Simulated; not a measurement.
# ZnIn3: the cost of one run

Computed with an electronic-structure code (DFT PBE, scalar-relativistic, plane waves, PAW, unless a step's input says otherwise).

**1. The system as given**

Symmetry: Fm-3m, No. 225, cubic system. Conventional cell: a = 7.381 Å, b = 7.381 Å, c = 7.381 Å, α = 90.00°, β = 90.00°, γ = 90.00°. Zn (site symmetry m-3m) has 8 In at 3.20 Å as nearest neighbours. In (site symmetry -43m) has 4 Zn at 3.20 Å and 4 In at 3.20 Å as nearest neighbours. In (site symmetry m-3m) is surrounded by 8 In at 3.20 Å.

Structure file:

```cif
data_structure
_symmetry_space_group_name_H-M 'Fm-3m'
_symmetry_Int_Tables_number 225
_cell_length_a 7.3815
_cell_length_b 7.3815
_cell_length_c 7.3815
_cell_angle_alpha 90.000
_cell_angle_beta 90.000
_cell_angle_gamma 90.000
_cell_volume 402.19
loop_
_atom_site_label
_atom_site_type_symbol
_atom_site_symmetry_multiplicity
_atom_site_Wyckoff_symbol
_atom_site_fract_x
_atom_site_fract_y
_atom_site_fract_z
_atom_site_occupancy
Zn1 Zn 4 a 0.00000 0.00000 0.00000 1
In1 In 8 c 0.25000 0.75000 0.75000 1
In2 In 4 b 0.50000 0.00000 0.00000 1
```

The structure comes from the Materials Project (structure only).

**2. Ground state at the listed geometry**

The input, input.yaml:

```yaml
crystal:
  lattice:
    - [0.0, 3.690731, 3.690731]
    - [3.690731, 0.0, 3.690731]
    - [3.690731, 3.690731, 0.0]
  atoms:
    - { symbol: Zn, position: [0.0, 0.0, 0.0] }
    - { symbol: In, position: [0.25, 0.25, 0.25] }
    - { symbol: In, position: [0.75, 0.75, 0.75] }
    - { symbol: In, position: [0.5, 0.5, 0.5] }
basis:
  ecutwfc: 420
  fft_grid_basis: typed
kpoints:
  mp_grid: { grid: [8, 8, 8] }
hamiltonian:
  xc: pbe
  pseudopotentials: { kind: paw }
scf:
  occupations: { method: gaussian, width: 0.05 }
output:
  forces: true
  stress: true
  eigenvalues: true
  bader: true
  write_density: true
  volumetric_format: npy
  elf: true
```

Launch:

```console
dft run input.yaml --threads 1 --pin off --max-ram 2560MiB --backend cpu --events-out ev --progress --plain --runs-dir out
```

**Question.** How long does this run take on 1 thread of Arm Neoverse V2, shared host, and how much memory does it need?

About 24 s, with a peak of 0.39 GiB.
